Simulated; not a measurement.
# SiOs2C2: from a guess to a relaxed structure, part 3 of 3

The task: take a trial cell of SiOs2C2 to zero force and stress.

DFT PBE, scalar-relativistic, plane waves, PAW. The steps go on from the part before.

### 7 Checking the result

The run converged and reported no error. It gives a pressure of 1847 GPa, far from the sound run.

The structure was scaled down until the atoms press into each other. The shortest distance in the input is 1.36 Å, between atoms 2 (Os) and 4 (C).

Fix: restore the intended size.

| run | ending | energy change | pressure (GPa) | gap (eV) | force (eV/Å) | cycles | time |
| --- | --- | --- | --- | --- | --- | --- | --- |
| step 5 | converged | 0 | 0.0 | 0.00 | 0.00 | - | 4.8 min |
| altered | converged | +22.89 eV/atom | 1847.1 | 0.00 | 0.04 | 7 | 18 s |

Changing the structure moves the energy by +22.89 eV/atom, and the pressure goes from 0.0 to 1847.1 GPa and the largest force goes from 0.00 to 0.04 eV/Å.

### 8 Results

This closing draws on all 3 parts. Changes of volume or cell count from the first structure of part 1.

| quantity | value |
| --- | --- |
| symmetry at the end (tolerance 0.05 Å) | space group P6/mmm (No. 191) |
| conventional cell | a = 4.598 Å, b = 4.598 Å, c = 3.893 Å, α = 90.00°, β = 90.00°, γ = 120.00° |
| volume | 14.25 Å³/atom |
| energy over the elements | +1.25 eV/atom |
| gap on the mesh | none (metal) |

In words: The symmetry goes from space group P6mm (No. 183) to space group P6/mmm (No. 191), and the volume per atom grows by 14.8 % from the first guess. With a positive formation energy it can't be a ground state. No finished test with a distortion of lower symmetry is shown, so the end may be a saddle point. The runs treat Os without spin-orbit coupling. Other magnetic orders were not searched.

Time and hardware: 5 of the runs behind this (inputs of 5 atoms) took 6.4 s to 4.8 min of wall time each (median 34 s), on one thread of Arm Neoverse N1. Of these: PBE single point (2 runs), 6.4 to 34 s each; PBE cell relaxation (2 runs), 81 s to 4.8 min each. Launch command: `dft run input.yaml --threads 1 --pin off --max-ram 2560MiB --backend cpu --events-out ev --progress --plain --runs-dir out`. This isn't a like-for-like benchmark. The hosts were shared, so the times are rough. The program was a development build.
